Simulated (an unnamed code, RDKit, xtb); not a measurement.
# Isomers of C5H6F2O2, a sample narrowed down, part 2 of 2

A sample of isomers of C5H6F2O2 is drawn. Aim: find which of them has the lowest free energy at 298.15 K, then its properties. The sample is small against all isomers, and the most stable one of this formula need not be in it.

xtb, the unnamed code and PySCF; isolated molecules. Earlier steps stand in the parts before.

## 10. c178a at MP2/def2-TZVPP

input.yaml reads:

```yaml
basis:
  gaussian:
    orbitals: def2-TZVPP
crystal:
  periodic: [false, false, false]
  atoms:
    - {symbol: C, position_ang: [0.135414, 0.377904, 0.115741]}
    - {symbol: C, position_ang: [1.105699, 1.136974, 1.019579]}
    - {symbol: C, position_ang: [1.966395, -0.983549, 0.814321]}
    - {symbol: C, position_ang: [0.580701, -1.092832, 0.162475]}
    - {symbol: C, position_ang: [0.515870, -1.756726, -1.197122]}
    - {symbol: F, position_ang: [1.404430, -1.167259, -2.046157]}
    - {symbol: F, position_ang: [0.858168, -3.069615, -1.093058]}
    - {symbol: O, position_ang: [-0.779109, 0.830693, -0.520123]}
    - {symbol: O, position_ang: [1.879226, 0.155047, 1.666272]}
    - {symbol: H, position_ang: [0.575363, 1.756659, 1.759733]}
    - {symbol: H, position_ang: [1.714656, 1.811879, 0.380038]}
    - {symbol: H, position_ang: [2.742795, -0.842287, 0.038344]}
    - {symbol: H, position_ang: [2.238211, -1.850035, 1.431039]}
    - {symbol: H, position_ang: [-0.120547, -1.620711, 0.832951]}
    - {symbol: H, position_ang: [-0.488280, -1.683119, -1.647706]}
correlation:
  method: mp2
  frozen_orbitals: {O: 1, C: 1, F: 1, H: 0}
```

Launch:

```
dft run input.yaml --threads 2 --pin off --max-ram 5220MiB --events-out events.jsonl --progress --plain --runs-dir runs
```

Output:

```text
Warning: RAYON_NUM_THREADS=2 ignored (pool sized by the plan → 2); use --threads N
Functional definition: HF
  name "HF"
  exchange = exact_x
  correlation = 0
2275 factors; integrals over basis functions are off by at most 1.0e-3 eV
mean field evaluation 1: about -14732.3823 eV, gradient 5.2e1 eV
mean field evaluation 2: about -14732.8461 eV, gradient 5.3e1 eV
mean field evaluation 4: about -14738.7732 eV, gradient 6.7e0 eV
mean field evaluation 8: about -14738.9223 eV, gradient 6.3e-1 eV
mean field evaluation 16: about -14738.9250 eV, gradient 5.3e-6 eV
mean field -14738.92497046 eV, -541.6455022623 hartree, gradient 5.3e-6 eV, S^2 0.000000; 0 other end points of the search recorded, 0 dependent functions left out
9 core orbitals not correlated: weight in the atoms' cores, before any rotation towards them, 1.000 or more for the frozen orbitals, at most 0.000 for the correlated occupied ones
reference -14738.92497046 eV, -541.6455022623 hartree; 26, 26 occupied and 328, 328 virtual orbitals, 2275 factors
second order -47.96165609 eV of doubles, -0.00000000 eV of singles
Total energy: -14786.88662655 eV, -543.4080606141 hartree
```

Run time: 57 s. Hardware: 2 threads of Intel Xeon at 2.50GHz (Skylake/Cascade Lake), shared host; peak memory 1.5 GiB.

## 11. c282a at CCSD(T)/def2-SVP

input.yaml reads:

```yaml
basis:
  gaussian:
    orbitals: def2-SVP
crystal:
  periodic: [false, false, false]
  atoms:
    - {symbol: C, position_ang: [0.372010, -0.535561, 0.853726]}
    - {symbol: C, position_ang: [-0.400822, -1.636817, 0.921551]}
    - {symbol: C, position_ang: [-1.882425, -1.704157, 0.950259]}
    - {symbol: C, position_ang: [0.494140, -2.850714, 0.956133]}
    - {symbol: C, position_ang: [1.824080, -0.928254, 0.858488]}
    - {symbol: F, position_ang: [-2.375354, -2.385800, -0.123514]}
    - {symbol: F, position_ang: [-2.414785, -0.429146, 0.901627]}
    - {symbol: O, position_ang: [0.062557, 0.763674, 0.792194]}
    - {symbol: O, position_ang: [1.822222, -2.336602, 0.966532]}
    - {symbol: H, position_ang: [-0.904715, 0.849697, 0.782736]}
    - {symbol: H, position_ang: [-2.293994, -2.189414, 1.854634]}
    - {symbol: H, position_ang: [0.342842, -3.503903, 0.073226]}
    - {symbol: H, position_ang: [0.330345, -3.479274, 1.855451]}
    - {symbol: H, position_ang: [2.327495, -0.591794, -0.070880]}
    - {symbol: H, position_ang: [2.363709, -0.463156, 1.707253]}
correlation:
  method: ccsd_t
  frozen_orbitals: {O: 1, C: 1, F: 1, H: 0}
```

Launch:

```
dft run input.yaml --threads 2 --pin off --max-ram 5220MiB --events-out events.jsonl --progress --plain --runs-dir runs
```

Output, cut to the lines that bear on the results:

```text
Warning: RAYON_NUM_THREADS=2 ignored (pool sized by the plan → 2); use --threads N
Functional definition: HF
  name "HF"
[...]
1559 factors; integrals over basis functions are off by at most 1.5e-3 eV
[...]
mean field -14720.80820968 eV, -540.9797235837 hartree, gradient 1.6e-6 eV, S^2 0.000000; 0 other end points of the search recorded, 0 dependent functions left out
9 core orbitals not correlated: weight in the atoms' cores, before any rotation towards them, 1.000 or more for the frozen orbitals, at most 0.000 for the correlated occupied ones
reference -14720.80820968 eV, -540.9797235837 hartree; 26, 26 occupied and 121, 121 virtual orbitals, 1559 factors
second order -37.76527416 eV of doubles, -0.00000000 eV of singles
cycle   1  -38.08204513 eV  change   -3.2e-1 eV  update   1.3e-1
[...]
cycle   9  -39.17544832 eV  change   -1.7e-5 eV  update   3.4e-5
perturbative correction -1.12983916 eV, -0.0415208233 hartree
Total energy: -14761.11349716 eV, -542.4609155786 hartree
```

Wall time 3.5 min (2 threads of Intel Xeon at 2.50GHz (Skylake/Cascade Lake), shared host); peak memory 1.8 GiB.

## 12. Free energies and the winner

Energies in kcal/mol from c178a; G adds the thermal terms to the CCSD(T)/def2-SVP + MP2/def2-TZVPP - MP2/def2-SVP energy. The columns left of the relaxed level are at the tight-binding geometries.

| label | SMILES | spin | GFN2-xTB | HF/STO-3G | r2SCAN-D4/def2-SVP | B3LYP/def2-SVP | HF/def2-SVP | MP2/def2-SVP | CCSD(T)/def2-SVP + MP2/def2-TZVPP - MP2/def2-SVP | G | share at equilibrium | T1 |
| --- | --- | --- | --- | --- | --- | --- | --- | --- | --- | --- | --- | --- |
| c178a | O=C1COC[C@@H]1C(F)F | singlet | 0.0 | 0.0 | 0.0 | 0.0 | 0.0 | 0.0 | 0.0 | 0.0 | 100.0 % | 0.013 |
| c282a | OC1=C(C(F)F)COC1 | singlet | 5.4 | 16.7 | 10.7 | 9.7 | 12.1 | 12.3 | 10.2 | 9.6 | < 0.1 % | 0.012 |
| c939c | OC1=COC[C@@H]1C(F)F | singlet | 4.9 | 17.9 | 13.0 | 12.9 | 17.7 | 14.6 | 11.9 | 11.7 | < 0.1 % | 0.012 |

Lowest found: c178a, `O=C1COC[C@@H]1C(F)F`, a singlet. Bond lengths: C1–C2 1.528 Å, C1–C4 1.537 Å, C3–C4 1.535 Å, C4–C5 1.514 Å, C5–F6 1.363 Å, C5–F7 1.361 Å, C1–O8 1.202 Å, C2–O9 1.407 Å, C3–O9 1.425 Å, C2–H10 1.101 Å, C2–H11 1.111 Å, C3–H12 1.107 Å, C3–H13 1.098 Å, C4–H14 1.105 Å, C5–H15 1.103 Å. Some angles: C1–C2–O9 105.9°, C2–C1–C4 105.9°, C2–C1–O8 127.5°, C4–C1–O8 126.6°, C1–C4–C3 101.9°, C1–C4–C5 112.3°, C3–C4–C5 116.8°, C4–C3–O9 104.8°, C4–C5–F6 110.0°, C4–C5–F7 110.1°.

```xyz
15

C     0.1354    0.3779    0.1157
C     1.1057    1.1370    1.0196
C     1.9664   -0.9835    0.8143
C     0.5807   -1.0928    0.1625
C     0.5159   -1.7567   -1.1971
F     1.4044   -1.1673   -2.0462
F     0.8582   -3.0696   -1.0931
O    -0.7791    0.8307   -0.5201
O     1.8792    0.1550    1.6663
H     0.5754    1.7567    1.7597
H     1.7147    1.8119    0.3800
H     2.7428   -0.8423    0.0383
H     2.2382   -1.8500    1.4310
H    -0.1205   -1.6207    0.8330
H    -0.4883   -1.6831   -1.6477
```

## 13. Outcome

This closing draws on all 2 parts.

```
                                 quantity                                                                                                                  value
                   lowest structure found                                                                                           O=C1COC[C@@H]1C(F)F, singlet
                            next finalist                                                                    OC1=C(C(F)F)COC1, singlet, 9.6 kcal/mol higher in G
share at equilibrium, among the finalists                                                                                                                100.0 %
                                   funnel  10 starts, 10 minima at GFN2-xTB from these starts (12 with those found later), 8 screening runs, 3 relaxed, 3 ranked
```

What this shows: The lowest structure found is `O=C1COC[C@@H]1C(F)F`. Among the finalists first place is clear (9.6 kcal/mol); structures outside the list aren't covered. With 4 minima in the window unscreened, the next finalist need not be the second lowest, and margin and share hold for the finalists alone. GFN2-xTB, HF/STO-3G, r2SCAN-D4/def2-SVP, B3LYP/def2-SVP, HF/def2-SVP and MP2/def2-SVP already put its bonding pattern lowest among the structures in one piece. 4 minima inside the window were never screened. The search is not exhaustive (a finite list of starts, one conformer a finalist), so a lower isomer can't be ruled out. Only 3 drawn patterns were tried, so whole families of isomers are missing, and the result ranks only the part of this sample that was screened. The lowest isomer need not be the one that is made and kept in a bottle, which depends on barriers.
